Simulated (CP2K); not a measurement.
# CH3AlClN (SMILES [Cl][Al]1[CH2][NH]1) at GFN1-xTB

Aim: the energy change on altering one bond length of CH3AlClN at GFN1-xTB, from 2 runs. 

Program for the calculation: CP2K 2026.2.

3 further runs of the same task are left out: 1 that didn't finish, 2 set aside as unsound or not needed.

### Step 1. The structure to begin with

CH3AlClN has 7 atoms, charge 0, and is taken as a singlet. SMILES: `[Cl][Al]1[CH2][NH]1`. Geometry: a GFN2-xTB relaxation, a rough one for these elements and not checked as a minimum.

Bond lengths: Cl1–Al2 2.012 Å, Al2–C3 1.931 Å, Al2–N4 1.751 Å, C3–N4 1.548 Å, C3–H5 1.090 Å, C3–H6 1.091 Å, N4–H7 1.010 Å. Some angles: Cl1–Al2–C3 162.6°, Cl1–Al2–N4 148.0°, C3–Al2–N4 49.4°, Al2–C3–N4 59.2°, Al2–N4–C3 71.3°, Al2–C3–H5 124.4°, Al2–C3–H6 124.3°, N4–C3–H5 113.5°, N4–C3–H6 113.4°, Al2–N4–H7 172.8°.

### Step 2. Energy and forces at GFN1-xTB

Contents of job.inp:

```
&GLOBAL
  PROJECT_NAME job
  RUN_TYPE ENERGY_FORCE
  PRINT_LEVEL MEDIUM
&END GLOBAL
&FORCE_EVAL
  METHOD QUICKSTEP
  &DFT
    &QS
      METHOD XTB
      EPS_DEFAULT 1.0E-10
      &XTB
        GFN_TYPE 1
        CHECK_ATOMIC_CHARGES F
      &END XTB
    &END QS
    &POISSON
      PERIODIC NONE
      POISSON_SOLVER ANALYTIC
    &END POISSON
    &SCF
      SCF_GUESS ATOMIC
      EPS_SCF 1.0E-07
      MAX_SCF 50
      &OT
        MINIMIZER DIIS
        PRECONDITIONER FULL_SINGLE_INVERSE
      &END OT
      &OUTER_SCF
        EPS_SCF 1.0E-07
        MAX_SCF 5
      &END OUTER_SCF
    &END SCF
    &PRINT
      &MOMENTS
        PERIODIC F
        REFERENCE COM
        MAX_MOMENT 1
      &END MOMENTS
      &MO_CUBES
        NLUMO 5
        NHOMO -1
        WRITE_CUBE F
      &END MO_CUBES
      &HIRSHFELD OFF
      &END HIRSHFELD
    &END PRINT
  &END DFT
  &SUBSYS
    &CELL
      ABC 12.9 14.4 12.4
      PERIODIC NONE
    &END CELL
    &COORD
      UNIT bohr
      Cl    -2.7759132    -5.2286265     1.2942356
      Al    -1.0329621    -1.9426007     0.5026105
      C      0.6267088     1.2890200     0.8455580
      N      0.1582457     0.1208480    -1.7943327
      H      2.6224674     1.5293365     1.2966734
      H     -0.3595960     3.0753403     1.1353853
      H      0.7610683     1.1567014    -3.2801299
    &END COORD
    &TOPOLOGY
      &CENTER_COORDINATES
      &END CENTER_COORDINATES
    &END TOPOLOGY
  &END SUBSYS
  ! extra output
  &PRINT
    &FORCES ON
    &END FORCES
  &END PRINT
&END FORCE_EVAL
```

Command:

```bash
$ OMP_NUM_THREADS=1 cp2k.psmp job.inp > job.out
```

The program printed:

```text
CP2K| version string:                                       CP2K version 2026.2
[...]
 GLOBAL| Method name                                                        CP2K
[...]
 GLOBAL| Run type                                                   ENERGY_FORCE
[...]
                             - Atoms:                                          7
[...]
                             - Spherical basis functions:                     32
[...]
 Number of electrons:                                                         22
[...]
     1 OT DIIS     0.80E-01    0.0     0.10502443       -12.3349883846 -1.23E+01
[...]
    21 OT DIIS     0.80E-01    0.0     0.00000009       -12.4473213308 -9.59E-13
  *** SCF run converged in    21 steps ***
[...]
 TB_DIPOLE| Moment [Debye]         -0.10107766      -0.06415813       1.14803943
 TB_DIPOLE| Derivative [a.u.]       0.00000000       0.00000000       0.00000000
[...]
 ENERGY| Total FORCE_EVAL ( QS ) energy [hartree]            -12.447321330755507
 FORCES| Atomic forces [hartree/bohr]
 FORCES|   Atom     x               y               z               |f|
 FORCES|      1 -1.03632383E-02 -2.00724645E-02 -2.77839839E-04   2.25915412E-02
 FORCES|      2  1.11598450E-02  2.32852589E-02  1.62035221E-02   3.04844149E-02
 FORCES|      3 -5.60433166E-03 -9.22310723E-03  7.10969035E-03   1.29236967E-02
 FORCES|      4 -1.50630735E-03 -5.61137706E-03 -2.39557856E-02   2.46502775E-02
 FORCES|      5  4.77747555E-03  1.62608373E-03  2.02195407E-04   5.05067361E-03
 FORCES|      6 -1.28312309E-03  4.59373456E-03  1.12074117E-04   4.77088699E-03
 FORCES|      7  2.81967978E-03  5.40187168E-03  6.06143464E-04   6.12357915E-03
 FORCES| Sum     5.85469173E-17  1.99493200E-17 -2.09251019E-17
 FORCES| Total atomic force                                       6.52960702E-17
[...]
```

It took 0.81 s on 1 thread of Arm Neoverse N1, shared host; peak memory 0.15 GiB.

### Step 3. The distorted shape at the same level

Contents of mol.inp:

```
&GLOBAL
    PROJECT mol
    RUN_TYPE ENERGY_FORCE
    PRINT_LEVEL MEDIUM
&END GLOBAL

&FORCE_EVAL
    METHOD QUICKSTEP
    &DFT
        ! Quickstep
        &QS
            METHOD XTB
            EPS_DEFAULT 1.0E-10
            &XTB
                GFN_TYPE 1
                CHECK_ATOMIC_CHARGES F
            &END XTB
        &END QS
        &POISSON
            PERIODIC NONE
            POISSON_SOLVER ANALYTIC
        &END POISSON
        ! self-consistent field
        &SCF
            SCF_GUESS ATOMIC
            EPS_SCF 1.0E-07
            MAX_SCF 50
            &OT
                MINIMIZER DIIS
                PRECONDITIONER FULL_SINGLE_INVERSE
            &END OT
            &OUTER_SCF
                EPS_SCF 1.0E-07
                MAX_SCF 5
            &END OUTER_SCF
        &END SCF
        &PRINT
            &MOMENTS
                PERIODIC F
                REFERENCE COM
                MAX_MOMENT 1
            &END MOMENTS
            &MO_CUBES
                NLUMO 5
                NHOMO -1
                WRITE_CUBE F
            &END MO_CUBES
            &HIRSHFELD OFF
            &END HIRSHFELD
        &END PRINT
    &END DFT
    &SUBSYS
        ! box in angstrom
        &CELL
            ABC 12.9 14.3 12.4
            PERIODIC NONE
        &END CELL
        &COORD
            UNIT bohr
            Cl    -2.8745191    -5.0500398     1.3232108
            Al    -1.1315680    -1.7640140     0.5315856
            C      0.5281029     1.4676067     0.8745331
            N      0.0596398     0.2994347    -1.7653576
            H      2.5238615     1.7079231     1.3256485
            H     -0.3595960     3.0753403     1.1353853
            H      0.6624624     1.3352880    -3.2511547
        &END COORD
        &TOPOLOGY
            &CENTER_COORDINATES
            &END CENTER_COORDINATES
        &END TOPOLOGY
    &END SUBSYS
    &PRINT
        &FORCES ON
        &END FORCES
    &END PRINT
&END FORCE_EVAL
```

Command:

```bash
$ OMP_NUM_THREADS=1 cp2k.psmp mol.inp > mol.out
```

The program printed:

```text
CP2K| version string:                                       CP2K version 2026.2
[...]
 GLOBAL| Method name                                                        CP2K
[...]
 GLOBAL| Run type                                                   ENERGY_FORCE
[...]
                             - Atoms:                                          7
[...]
                             - Spherical basis functions:                     32
[...]
 Number of electrons:                                                         22
[...]
     1 OT DIIS     0.80E-01    0.0     0.10561743       -12.3243353743 -1.23E+01
[...]
    21 OT DIIS     0.80E-01    0.0     0.00000008       -12.4377117704 -7.03E-13
  *** SCF run converged in    21 steps ***
[...]
 TB_DIPOLE| Moment [Debye]         -0.12325005      -0.01563183       1.16709625
 TB_DIPOLE| Derivative [a.u.]       0.00000000       0.00000000       0.00000000
[...]
 ENERGY| Total FORCE_EVAL ( QS ) energy [hartree]            -12.437711770427262
 FORCES| Atomic forces [hartree/bohr]
 FORCES|   Atom     x               y               z               |f|
 FORCES|      1 -1.04281711E-02 -2.04337139E-02 -3.57827666E-04   2.29436583E-02
 FORCES|      2  1.12443441E-02  2.30547122E-02  1.63837905E-02   3.04365508E-02
 FORCES|      3  3.93352794E-02 -8.60435107E-02 -3.79785682E-03   9.46846009E-02
 FORCES|      4 -1.67830947E-03 -7.85840272E-03 -2.67211279E-02   2.79032237E-02
 FORCES|      5  6.88789721E-03 -7.71893329E-04  2.24674839E-04   6.93465400E-03
 FORCES|      6 -4.81134744E-02  8.63417730E-02  1.35145606E-02   9.97619744E-02
 FORCES|      7  2.75243426E-03  5.71103532E-03  7.53786413E-04   6.38435688E-03
 FORCES| Sum    -9.67108338E-17 -1.06685494E-16 -1.78025997E-16
 FORCES| Total atomic force                                       2.28971691E-16
[...]
```

Wall time 0.77 s (1 thread of Arm Neoverse N1, shared host); peak memory 0.15 GiB.

### Step 4. Results

At GFN1-xTB:

```
                                                         quantity         value
                                        first shape: total energy  -12.44732 Eh
           first shape: dipole moment (from atomic charges alone)        1.15 D
                                         first shape: HOMO energy      -9.79 eV
                                   first shape: dispersion energy  -5.08 kJ/mol
                            first shape: largest force on an atom    1.568 eV/Å
                                    distorted shape: total energy  -12.43771 Eh
       distorted shape: dipole moment (from atomic charges alone)        1.17 D
                                     distorted shape: HOMO energy      -9.76 eV
                               distorted shape: dispersion energy  -5.09 kJ/mol
                        distorted shape: largest force on an atom    5.130 eV/Å
energy change with the C3–H6 bond shortened from 1.091 to 0.982 Å      0.261 eV
```

In words: With the C3–H6 bond shortened from 1.091 to 0.982 Å the energy rises by 0.26 eV (25.2 kJ/mol). The first shape isn't relaxed at this level, so the change isn't measured from a minimum. The largest force (first shape) is 1.57 eV/Å: the shape isn't a stationary point for this species at this level. The dipole (first shape) comes from point charges on the atoms alone, without atomic dipoles, so it is partial. The dipole (distorted shape) comes from point charges on the atoms alone, without atomic dipoles, so it is partial.
